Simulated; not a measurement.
# SbRh: from a guess to a relaxed structure, part 2 of 3

Aim: relax a trial structure of SbRh and see where it ends.

DFT PBE, scalar-relativistic, plane waves, PAW. Earlier steps stand in the parts before.

## Step 4: Coarse relaxation, continued

The end of the coarse run is made exact in the group found at a tolerance of 0.06 Å and reduced to its primitive cell.

File input.yaml:

```yaml
crystal:
  lattice:
    - [3.3086626488, 0.0, 0.0]
    - [0.0, 3.3086626488, 0.0]
    - [0.0, 0.0, 3.3086626488]
  atoms:
    - { symbol: Sb, position: [0.5, 0.5, 0.5] }
    - { symbol: Rh, position: [0.0, 0.0, 0.0] }
basis:
  ecutwfc: 420
kpoints:
  mp_grid: { grid: [6, 6, 6] }
hamiltonian:
  xc: pbe
scf:
  occupations: { method: gaussian, width: 0.1 }
  lower_state_search: "off"
output:
  forces: true
  stress: true
  eigenvalues: true
relax:
  adjacent_minimum: "off"
  f_tol: 0.04
  max_steps: 70
  cell: { stress_tol: 0.4 }
```

Started as:

```
$ dft run input.yaml --threads 1 --pin off --max-ram 2048MiB --backend cpu --events-out ev --progress --plain --runs-dir out
```

What it wrote:

```text
Warning: RAYON_NUM_THREADS=1 ignored (pool sized by the plan → 1); use --threads N
Engine: dft, x86_64-unknown-linux-gnu
Pseudopotentials: kind: paw
Pseudopotential: Sb, paw, valence charge 15, recommended cutoff 420 eV (normal), Sb.paw
Pseudopotential: Rh, paw, valence charge 17, recommended cutoff 420 eV (normal), Rh.paw
Functional definition: PBE
  parameter kappa = 0.804
  parameter beta = 0.06672455060314922
  exchange = pbe_x(kappa = kappa, mu = beta*pi^2/3)
  correlation = pbe_c(beta = beta)
Crystal: 2 atoms, lattice volume = 36.221 Å³
Basis set: ecut = 420 eV, 739 PW (Γ), exchange–correlation on 48×48×48 points (8 copies of the dense FFT grid, shifted against one another)
Bands: 20, of which v1, the nominal top of the filled ones, is band 16 counted from 1 (15 counted from 0)
Symmetry: 48 space group operations
Space group: Pm-3m (ITA 221), of the structure as read, at distance tolerance 3.3e-5 Å
k-points: 20 of 216
Non-local potential: Sb, projectors of the file, l = 0: 2, l = 1: 2, l = 2: 2, l = 3: 2
Non-local potential: Rh, projectors of the file, l = 0: 3, l = 1: 2, l = 2: 2, l = 3: 1
PAW form: soft (Blöchl's): semilocal exchange-correlation on the pseudo side does not see the compensation charge
PAW one-centre angular grid: Sb, 590 points (default); XC on 64 Gauss nodes
PAW one-centre angular grid: Rh, 590 points (default); XC on 64 Gauss nodes
Initial density: superposition of atomic densities (neutral atoms: chi_scale 0, normalization atom), corrected by the library's trained network
Initial wavefunctions: pseudopotential atomic-orbital guess
Functional: x = pbe(κ = 0.804, μ = 0.2195149727645171), c = pbe(β = 0.06672455060314922)
SCF iter   1: F=—  HF=-12887.604825 eV  |F-HF|=—  |Δ(HF+E_count)|=         —  Δρ=2.70e-3  dr2=3.57e-3  ethr=1.77e-3  ⟨swp⟩=5.5  Hψ=1778  notcnv=0
preconditioner: auto → none  [insulator: Δε(μ)=0.168 eV  Ē_g=18.842 eV  σ=0.100 eV  W_gap=0.76  n_scr=6 (ndim 8)  ℏωp=30.2 eV  f_vac=0.000  D(μ)=1.16/eV (n_scr^D=6)  ε∞_Penn≈3.6]
SCF iter   2: F=—  HF=-12887.604045 eV  |F-HF|=—  |Δ(HF+E_count)|=   7.80e-4  Δρ=1.27e-3  dr2=5.91e-4  ethr=1.11e-5  ⟨swp⟩=1.9  Hψ=642  notcnv=0
SCF iter   3: F=—  HF=-12887.604108 eV  |F-HF|=—  |Δ(HF+E_count)|=   6.29e-5  Δρ=1.51e-4  dr2=3.64e-6  ethr=1.85e-6  ⟨swp⟩=2.2  Hψ=470  notcnv=0
SCF iter   4: F=—  HF=-12887.604114 eV  |F-HF|=—  |Δ(HF+E_count)|=   5.84e-6  Δρ=3.82e-5  dr2=1.82e-7  ethr=1.14e-8  ⟨swp⟩=2.1  Hψ=643  notcnv=0
iter 5 did not close the SCF: its close was put off for the readings that it lacked (scf_convergence_deferred on its scf_iter line)
SCF iter   5: F=-12887.604114 eV  HF=-12887.604114 eV  |F-HF|=1.62e-8  |Δ(HF+E_count)|=   2.37e-7  Δρ=8.66e-6  dr2=7.19e-9  ethr=5.68e-10  ⟨swp⟩=2.0  Hψ=641  notcnv=0
SCF iter   6: F=-12887.604114 eV  HF=-12887.604114 eV  |F-HF|=1.09e-10  |Δ(HF+E_count)|=   1.81e-8  Δρ=7.29e-7  dr2=2.01e-10  ethr=2.25e-11  ⟨swp⟩=2.5  Hψ=1371  notcnv=0
SCF 1 converged in 6 iterations: F = -12887.604114 eV  dr2 = 2.01e-10
relax step   1: F+E_penalty+E_count = -12887.60411378 eV  Δ(F+E_penalty+E_count) = +0.000e0 eV  max|allowed force component| = 5.627e-29 eV/Å  Δτ_max = 0.0000 Å  P = +1.548 GPa  Ω = 36.221 Å³  (6 SCF iters, dr2 threshold 1.00e-7 eV, accepted)
Crystal: 2 atoms, lattice volume = 37.442 Å³
Initial density: handed on by an earlier stage of this run
Initial wavefunctions: those handed on with the density
iter 1 solved again at ethr=9.67e-6 eV; its pass at ethr=3.10e-3 eV (dr2=3.09e-3 eV) is discarded
SCF iter   1: F=—  HF=-12887.598197 eV  |F-HF|=—  |Δ(HF+E_count)|=         —  Δρ=2.52e-3  dr2=3.05e-3  ethr=9.67e-6  ⟨swp⟩=1.1  Hψ=2171  notcnv=0
preconditioner: auto → Resta (q_TF=auto, 2.658 Å⁻¹)  ε∞=3.6  [insulator: Δε(μ)=0.144 eV  Ē_g=18.613 eV  σ=0.100 eV  W_gap=0.67  n_scr=18 (ndim 8)  ℏωp=29.7 eV  f_vac=0.000  D(μ)=1.07/eV (n_scr^D=6)  ε∞_Penn≈3.6]
SCF iter   2: F=—  HF=-12887.597797 eV  |F-HF|=—  |Δ(HF+E_count)|=   3.99e-4  Δρ=1.04e-3  dr2=4.83e-4  ethr=9.54e-6  ⟨swp⟩=1.1  Hψ=403  notcnv=0
SCF iter   3: F=—  HF=-12887.597747 eV  |F-HF|=—  |Δ(HF+E_count)|=   5.08e-5  Δρ=1.94e-4  dr2=7.53e-6  ethr=1.51e-6  ⟨swp⟩=2.0  Hψ=455  notcnv=0
SCF iter   4: F=—  HF=-12887.597761 eV  |F-HF|=—  |Δ(HF+E_count)|=   1.45e-5  Δρ=2.88e-5  dr2=3.12e-7  ethr=2.35e-8  ⟨swp⟩=2.2  Hψ=671  notcnv=0
iter 5 did not close the SCF: its close was put off for the readings that it lacked (scf_convergence_deferred on its scf_iter line)
SCF iter   5: F=-12887.597761 eV  HF=-12887.597761 eV  |F-HF|=3.53e-9  |Δ(HF+E_count)|=   1.25e-8  Δρ=5.01e-6  dr2=6.69e-9  ethr=9.76e-10  ⟨swp⟩=2.0  Hψ=498  notcnv=0
SCF iter   6: F=-12887.597761 eV  HF=-12887.597761 eV  |F-HF|=4.00e-11  |Δ(HF+E_count)|=  3.82e-10  Δρ=5.31e-7  dr2=7.33e-11  ethr=2.09e-11  ⟨swp⟩=1.4  Hψ=1254  notcnv=0
SCF 2 converged in 6 iterations: F = -12887.597761 eV  dr2 = 7.33e-11
relax step   2: F+E_penalty+E_count = -12887.59776111 eV  Δ(F+E_penalty+E_count) = +6.353e-3 eV  max|allowed force component| = 1.841e-30 eV/Å  Δτ_max = 0.0000 Å  P = -2.927 GPa  Ω = 37.442 Å³  energy of the carried Pulay correction = -5.566e-4 eV  (6 SCF iters, dr2 threshold 2.00e-7 eV, rejected (line search))
Crystal: 2 atoms, lattice volume = 36.634 Å³
iter 1 solved again at ethr=4.09e-6 eV; its pass at ethr=3.10e-3 eV (dr2=1.31e-3 eV) is discarded
SCF iter   1: F=—  HF=-12887.606000 eV  |F-HF|=—  |Δ(HF+E_count)|=         —  Δρ=1.64e-3  dr2=1.28e-3  ethr=4.09e-6  ⟨swp⟩=1.2  Hψ=2174  notcnv=0
preconditioner: auto → none  [insulator: Δε(μ)=0.166 eV  Ē_g=18.744 eV  σ=0.100 eV  W_gap=0.76  n_scr=6 (ndim 8)  ℏωp=30.1 eV  f_vac=0.000  D(μ)=1.10/eV (n_scr^D=6)  ε∞_Penn≈3.6]
SCF iter   2: F=—  HF=-12887.605820 eV  |F-HF|=—  |Δ(HF+E_count)|=   1.80e-4  Δρ=5.11e-4  dr2=9.73e-5  ethr=3.99e-6  ⟨swp⟩=1.9  Hψ=430  notcnv=0
SCF iter   3: F=—  HF=-12887.605821 eV  |F-HF|=—  |Δ(HF+E_count)|=   1.05e-7  Δρ=1.19e-4  dr2=4.01e-6  ethr=3.04e-7  ⟨swp⟩=1.6  Hψ=422  notcnv=0
SCF iter   4: F=—  HF=-12887.605816 eV  |F-HF|=—  |Δ(HF+E_count)|=   4.80e-6  Δρ=1.24e-5  dr2=1.82e-8  ethr=1.25e-8  ⟨swp⟩=1.9  Hψ=492  notcnv=0
SCF iter   5: F=—  HF=-12887.605818 eV  |F-HF|=—  |Δ(HF+E_count)|=   2.21e-6  Δρ=3.83e-6  dr2=1.22e-9  ethr=5.70e-11  ⟨swp⟩=2.3  Hψ=701  notcnv=0
SCF iter   6: F=-12887.605818 eV  HF=-12887.605818 eV  |F-HF|=2.18e-11  |Δ(HF+E_count)|=   1.31e-9  Δρ=3.27e-7  dr2=3.34e-11  ethr=3.82e-12  ⟨swp⟩=2.9  Hψ=1504  notcnv=0
SCF 3 converged in 6 iterations: F = -12887.605818 eV  dr2 = 3.34e-11
relax step   3: F+E_penalty+E_count = -12887.60581799 eV  Δ(F+E_penalty+E_count) = -1.704e-3 eV  max|allowed force component| = 4.865e-30 eV/Å  Δτ_max = 0.0000 Å  P = -0.062 GPa  Ω = 36.634 Å³  energy of the carried Pulay correction = -1.905e-4 eV  (6 SCF iters, accepted)
Initial wavefunctions: pseudopotential atomic-orbital guess (no wavefunctions were taken with the density)
iter 1 solved again at ethr=3.25e-8 eV; its pass at ethr=3.10e-3 eV (dr2=1.04e-5 eV) is discarded
SCF iter   1: F=—  HF=-12887.605972 eV  |F-HF|=—  |Δ(HF+E_count)|=         —  Δρ=1.31e-4  dr2=1.54e-7  ethr=3.25e-8  ⟨swp⟩=3.7  Hψ=2869  notcnv=0
preconditioner: auto → none  [insulator: Δε(μ)=0.161 eV  Ē_g=18.744 eV  σ=0.100 eV  W_gap=0.74  n_scr=6 (ndim 8)  ℏωp=30.1 eV  f_vac=0.000  D(μ)=1.13/eV (n_scr^D=6)  ε∞_Penn≈3.6]
SCF iter   2: F=—  HF=-12887.605993 eV  |F-HF|=—  |Δ(HF+E_count)|=   2.15e-5  Δρ=6.52e-5  dr2=3.63e-8  ethr=4.80e-10  ⟨swp⟩=1.9  Hψ=664  notcnv=0
SCF iter   3: F=—  HF=-12887.605998 eV  |F-HF|=—  |Δ(HF+E_count)|=   4.60e-6  Δρ=4.68e-6  dr2=2.06e-9  ethr=1.13e-10  ⟨swp⟩=1.5  Hψ=465  notcnv=0
iter 4 did not close the SCF: its close was put off for the readings that it lacked (scf_convergence_deferred on its scf_iter line)
SCF iter   4: F=-12887.605998 eV  HF=-12887.605998 eV  |F-HF|=8.73e-11  |Δ(HF+E_count)|=   1.72e-8  Δρ=4.83e-7  dr2=3.81e-11  ethr=6.43e-12  ⟨swp⟩=2.9  Hψ=727  notcnv=0
iter 5 did not close the SCF: its close was put off for the readings that it lacked (scf_convergence_deferred on its scf_iter line)
SCF iter   5: F=-12887.605998 eV  HF=-12887.605998 eV  |F-HF|=3.64e-12  |Δ(HF+E_count)|=  1.04e-10  Δρ=1.09e-7  dr2=3.33e-12  ethr=1.00e-12  ⟨swp⟩=1.0  Hψ=400  notcnv=0
SCF iter   6: F=-12887.605998 eV  HF=-12887.605998 eV  |F-HF|=7.28e-12  |Δ(HF+E_count)|=  7.28e-12  Δρ=3.20e-8  dr2=3.10e-13  ethr=1.00e-12  ⟨swp⟩=1.9  Hψ=935  notcnv=0
SCF 4 converged in 6 iterations: F = -12887.605998 eV  dr2 = 3.10e-13
relax step   4: F+E_penalty+E_count = -12887.60599810 eV  Δ(F+E_penalty+E_count) = -1.801e-4 eV  max|allowed force component| = 3.484e-30 eV/Å  Δτ_max = 0.0000 Å  P = -0.065 GPa  Ω = 36.634 Å³  stress off target by 6.52e-2 GPa  SCF on the basis re-selected at this cell (its energy is not comparable with the rows above)  (6 SCF iters)
basis re-selected at this cell: Δ(F+E_penalty+E_count) = -1.801e-4 eV, ΔP = -0.003 GPa vs the last step (what re-selecting the basis moved, of the pressure what is left beyond the Pulay correction that the steps carried, after the strain that the cell walked since its last selection, with what the two solves' SCF thresholds leave and, on support functions, any second-order correction that the steps lacked; it is no measure of the basis error at this ecutwfc). This SCF's stress stands 6.52e-2 GPa from its target on what of the cell is left free (relax.cell.stress_tol is 4.00e-1 GPa) and its largest allowed force component is 3.48e-30 eV/Å (relax.f_tol is 4.00e-2 eV/Å): within both
SCF converged after 6 iterations
Free energy (F): -12887.605998 eV
Harris-Foulkes:  -12887.605998 eV  (|F-HF|=7.28e-12)
Internal energy: -12887.600343 eV  (E = F + TS)
E sigma→0 (E₀):  -12887.603170 eV
Entropy (-TS):   -0.005655 eV (-2.828 meV/atom)
Fermi energy:    17.167461 eV
--- Per-component energies (eV) ---
  E_band       = -224.650018
  E_kinetic    = 784.712918
  E_local      = -3053.902380  (includes V_loc(G=0)·N_el)
  E_nonlocal   = 721.499150
  E_hartree    = 1234.627690
  E_xc         = -361.098233
  E_vxc        = -375.849717  (∫ρ·V_xc dr)
  E_paw        = -8165.307271  (= ΣΔE_a)
  E_vpaw       = -770.366214  (= ΣTr[D̂ρ^β])
  E_aug_tail   = 0.000879  (compensation charges beyond the density's cutoff)
  E_ewald      = -4048.133095
  E_smearing   = -0.005655  (= −TS)
  E_closure    = 0.000000  (closes the sum)
  Σ components = -12887.605998   (vs F -12887.605998, Δ=0.00e0)
--- Forces (eV/Å), atoms counted from 1 ---
  atom   1  Sb     0.00000000     0.00000000     0.00000000
  atom   2  Rh    -0.00000000     0.00000000    -0.00000000
  max |Σ_I F_I| component: 5.65e-30 eV/Å
--- Stress (GPa, compression-positive) ---
       -0.065165       0.000000       0.000000
        0.000000      -0.065165      -0.000000
        0.000000      -0.000000      -0.065165
  P = ⅓ Tr σ = -0.0652 GPa (-0.652 kbar)
--- Band table (eV; the first three rows and the last of 20) ---
  k-point 0: bands = ["-60.7356", "-28.6639", "-28.6639", "-28.6639", "-12.0768", "-12.0768", "-11.9884", "-11.9884", "-11.9884", "4.4834", "13.9015", "13.9015", "15.8926", "15.8926", "15.8926", "18.2619", "18.2619", "18.2619", "22.7212", "25.5624"]
  k-point 1: bands = ["-60.7351", "-28.6746", "-28.6631", "-28.6631", "-12.0758", "-12.0558", "-11.9934", "-11.9934", "-11.9876", "4.8594", "13.5011", "13.9801", "15.3054", "15.3054", "15.8989", "16.8412", "19.2673", "19.2673", "23.7303", "25.1461"]
  k-point 2: bands = ["-60.7341", "-28.6960", "-28.6616", "-28.6616", "-12.0736", "-12.0137", "-12.0034", "-12.0034", "-11.9860", "5.8902", "11.5328", "14.1467", "14.5945", "14.5945", "15.9116", "16.5877", "21.2024", "21.2024", "24.3028", "24.3536"]
  k-point 19: bands = ["-60.7295", "-28.6982", "-28.6982", "-28.6982", "-12.0319", "-12.0319", "-12.0319", "-11.9455", "-11.9455", "10.7387", "11.6724", "11.6724", "11.6724", "16.7557", "16.7557", "19.6106", "19.6106", "19.6106", "20.1906", "20.1906"]
--- Relaxed structure (3 steps of the walk, 2 accepted, 1 SCFs on fresh bases) ---
  F+E_penalty+E_count = -12887.60599810 eV   max|allowed force component| = 3.484e-30 eV/Å   (the final SCF, on the basis selected at the relaxed cell)
  cell:  # Å, volume = 36.6340 Å³
    - [3.321197220799311, 0.0, 2.5679065925163143e-34]
    - [0.0, 3.321197220799311, 1.6049416203226965e-35]
    - [1.925929944387236e-34, 1.6049416203226965e-35, 3.321197220799311]
  atoms:
    - { symbol: Sb, position: [0.5, 0.5, 0.5] }
    - { symbol: Rh, position: [-1.3786592719604514e-47, -2.647025802164067e-47, 0.0] }
```

Wall time 3.6 s (1 thread of Intel Xeon Platinum 8488C (Sapphire Rapids), shared host); peak memory 0.37 GiB.

The steps of the relaxation:

| step | E - E(step 1) (eV/cell) | largest force component (eV/Å) | pressure (GPa) | volume (Å³) |
| --- | --- | --- | --- | --- |
| 1 | 0.0000 | 0.0000 | 1.55 | 36.22 |
| 2 | 0.0064 | 0.0000 | -2.93 | 37.44 |
| 3 | -0.0017 | 0.0000 | -0.06 | 36.63 |
| 4 | -0.0019 | 0.0000 | -0.07 | 36.63 |

Step 1 is the start. Step 4 repeats the geometry before it on a plane-wave basis chosen anew for that cell, so its energy need not be comparable with the rows above. Step 2 was tried and not accepted.

|  | before | after | change |
| --- | --- | --- | --- |
| a (Å) | 3.309 | 3.321 | +0.4 % |
| b (Å) | 3.309 | 3.321 | +0.4 % |
| c (Å) | 3.309 | 3.321 | +0.4 % |
| volume (Å³/atom) | 18.11 | 18.32 | +1.1 % |
| shortest distance (Å) | 2.865 | 2.876 | +0.4 % |
| space group (0.01 Å) | Pm-3m | Pm-3m | same |

Forces and stress were held to the start's 48 operations: a distortion of lower symmetry was not tested.

(Continued in part 3 of 3.)
